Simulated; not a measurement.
# GePbF2: the cost of one run

Method: DFT PBE+D3(BJ), scalar-relativistic, plane waves, PAW.

### 1 The starting structure

It takes space group P3m1 (No. 156, trigonal). Conventional cell: a = 4.344 Å, b = 4.344 Å, c = 22.687 Å, α = 90.00°, β = 90.00°, γ = 120.00°. Ge (site symmetry 3m) has 1 F at 1.77 Å as nearest neighbours. Pb (site symmetry 3m) has 1 F at 2.03 Å as nearest neighbours. F (site symmetry 3m) has 1 Ge at 1.77 Å as nearest neighbours. F (site symmetry 3m) has 1 Pb at 2.03 Å as nearest neighbours.

As a file:

```cif
data_structure
_symmetry_space_group_name_H-M 'P3m1'
_symmetry_Int_Tables_number 156
_cell_length_a 4.3438
_cell_length_b 4.3438
_cell_length_c 22.6867
_cell_angle_alpha 90.000
_cell_angle_beta 90.000
_cell_angle_gamma 120.000
_cell_volume 370.71
loop_
_atom_site_label
_atom_site_type_symbol
_atom_site_symmetry_multiplicity
_atom_site_Wyckoff_symbol
_atom_site_fract_x
_atom_site_fract_y
_atom_site_fract_z
_atom_site_occupancy
Ge1 Ge 1 b 0.33333 0.66667 0.52527 1
Pb1 Pb 1 c 0.66667 0.33333 0.48619 1
F1 F 1 b 0.33333 0.66667 0.60329 1
F2 F 1 c 0.66667 0.33333 0.39671 1
```

Free-standing sheet.

### 2 Relaxing the sheet and its cell in the plane

input.yaml

```yaml
crystal:
  lattice:
    - [4.34378, 0.0, 0.0]
    - [-2.17189, 3.76182383, 0.0]
    - [0.0, 0.0, 22.6866665024]
  atoms:
    - { symbol: Ge, position: [0.33333333, 0.66666667, 0.5252718202] }
    - { symbol: Pb, position: [0.66666667, 0.33333333, 0.4861886599] }
    - { symbol: F, position: [0.33333333, 0.66666667, 0.6032912108] }
    - { symbol: F, position: [0.66666667, 0.33333333, 0.3967087892] }
basis:
  ecutwfc: 600.0
  fft_grid_basis: typed
kpoints:
  mp_grid: { grid: [9, 9, 1] }
hamiltonian:
  xc: pbe
  dispersion: d3bj
  pseudopotentials: { kind: paw }
scf:
  occupations: { method: gaussian, width: 0.05 }
output:
  forces: true
  eigenvalues: true
  stress: true
efield:
  axis: 3
  dipole_correction: true
  ramp_width: 0.04
relax:
  adjacent_minimum: "off"
  f_tol: 0.02
  max_steps: 60
  cell: { fix: [c, alpha, beta], stress_tol: 0.05 }
```

Launch:

```
dft run input.yaml --threads 1 --pin off --max-ram 2211MiB --backend cpu --events-out ev --progress --plain --runs-dir out
```

**Question.** How long does this run take on 1 thread of Intel Xeon Platinum 8259CL at 2.50GHz (Skylake/Cascade Lake), shared host, and how much memory does it need?

About 3.3 min, with a peak of 0.8 GiB.
